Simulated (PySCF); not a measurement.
# La(NC)3: forces at shaken geometries

Aim: move all atoms of relaxed La(NC)3 at random and read energies and forces. The species was built from a template and needn't be a known compound.

Computed with PySCF 2.14.0. Level: BP86, La lcecp-1-SVP with ECP46, N def2-SVP, C def2-SVP; scalar-relativistic core potentials, no spin–orbit coupling.

1 further run of the same task is left out (for a known fault of the program).

## (1) The starting structure

7 atoms, charge 0, spin multiplicity 1.

Bond lengths: La1–N2 2.342 Å, La1–N4 2.342 Å, La1–N6 2.342 Å, N2–C3 1.201 Å, N4–C5 1.201 Å, N6–C7 1.201 Å. Angles: N2–La1–N4 120.0°, N2–La1–N6 120.0°, N4–La1–N6 120.0°, La1–N2–C3 180.0°, La1–N4–C5 180.0°, La1–N6–C7 180.0°.

Geometry (Å):

| atom | x (Å) | y (Å) | z (Å) |
| --- | --- | --- | --- |
| La1 | 0.0000 | 0.0000 | 0.0000 |
| N2 | 2.3415 | 0.0000 | 0.0000 |
| C3 | 3.5422 | 0.0000 | 0.0000 |
| N4 | -1.1707 | 2.0278 | 0.0000 |
| C5 | -1.7711 | 3.0676 | 0.0000 |
| N6 | -1.1708 | -2.0278 | 0.0000 |
| C7 | -1.7711 | -3.0676 | 0.0000 |

Formal oxidation states: La +3. The 4f shell is empty and lies in the core potential. An earlier session relaxed this geometry at BP86, La lcecp-1-SVP with ECP46, N def2-SVP, C def2-SVP (singlet, point group D3h).

Its energy there is -310.013560 Eh.

## (2) Atoms moved at random, σ = 0.06 Å

The input, run.py (the lines that set the calculation):

```python
mol = gto.M(atom='''
La     0.06794     0.02651    -0.02583
N      2.45257     0.01981     0.04421
C      3.56396     0.07257    -0.00982
N     -1.25906     1.92850     0.02868
C     -1.81131     2.99372    -0.01421
N     -1.20406    -1.98506    -0.03936
C     -1.81004    -3.05605     0.01632''',
    basis={'La': 'lcecp-1-SVP', 'N': 'def2-SVP', 'C': 'def2-SVP'},
    ecp={'La': 'lcecp-1-SVP'},
    charge=0, spin=0)
mf = dft.RKS(mol, xc='B88,P86')
mf.grids.atom_grid = (50, 194)  # f atoms: unpruned, at least (60, 302)
mf = mf.density_fit()  # fitting sets: La AutoAux, N def2-universal-JKFIT, C def2-universal-JKFIT
mf.conv_tol = 1e-08; mf.max_cycle = 55
mf.kernel(dm0)  # dm0: the density of the relaxed state
```

The run is started by

```console
$ OMP_NUM_THREADS=2 python run.py
```

## (3) Atoms moved at random, σ = 0.03 Å

The input, run.py (the lines that set the calculation):

```python
mol = gto.M(atom='''
La    -0.02211     0.03998     0.00563
N      2.36407    -0.05998     0.03192
C      3.54675    -0.01115    -0.01968
N     -1.21253     2.01965     0.00686
C     -1.80787     3.06746     0.00076
N     -1.09491    -2.01284    -0.02760
C     -1.77340    -3.04313     0.00212''',
    basis={'La': 'lcecp-1-SVP', 'N': 'def2-SVP', 'C': 'def2-SVP'},
    ecp={'La': 'lcecp-1-SVP'},
    charge=0, spin=0)
mf = dft.RKS(mol, xc='B88,P86')
mf.grids.atom_grid = (50, 194)  # f atoms: unpruned, at least (60, 302)
mf = mf.density_fit()  # fitting sets: La AutoAux, N def2-universal-JKFIT, C def2-universal-JKFIT
mf.conv_tol = 1e-08; mf.max_cycle = 55
mf.kernel(dm0)  # dm0: the density of the relaxed state
```

## (4) Atoms moved at random, σ = 0.1 Å

The input, run.py (the lines that set the calculation):

```python
mol = gto.M(atom='''
La     0.06958    -0.10667     0.05335
N      2.35612    -0.14900     0.01102
C      3.55707    -0.05536     0.02813
N     -1.29252     2.00771     0.02733
C     -1.87791     3.12490    -0.06278
N     -1.16860    -1.83506    -0.12628
C     -1.64373    -2.98651     0.06922''',
    basis={'La': 'lcecp-1-SVP', 'N': 'def2-SVP', 'C': 'def2-SVP'},
    ecp={'La': 'lcecp-1-SVP'},
    charge=0, spin=0)
mf = dft.RKS(mol, xc='B88,P86')
mf.grids.atom_grid = (50, 194)  # f atoms: unpruned, at least (60, 302)
mf = mf.density_fit()  # fitting sets: La AutoAux, N def2-universal-JKFIT, C def2-universal-JKFIT
mf.conv_tol = 1e-08; mf.max_cycle = 55
mf.kernel(dm0)  # dm0: the density of the relaxed state
```

Q: Predict the outcome of this session. Wanted: for each run, σ; energy rise; harmonic estimate −½ F·u; largest force component.

The runs gave:

| σ (Å) | energy rise (eV) | harmonic estimate −½ F·u (eV) | largest force component (eV/Å) |
| --- | --- | --- | --- |
| 0.06 | 0.524 | 0.552 | 11.40 |
| 0.03 | 0.094 | 0.094 | 2.49 |
| 0.1 | 0.831 | 0.874 | 6.93 |

Every displacement raises the energy. For a harmonic well the rise equals −½ F·u; the two differ by at most 5 % here (a move with σ = 0.06 Å), from anharmonicity, the grid and the small forces left at the relaxed point. The bases are small and lack diffuse functions. Spin–orbit coupling is left out.

Time and hardware: 4 timed runs behind this (inputs of 7 atoms) needed 6.1 to 26 s of wall time each, on 2 threads of Arm Neoverse V1. The hosts were shared, so the times are rough.
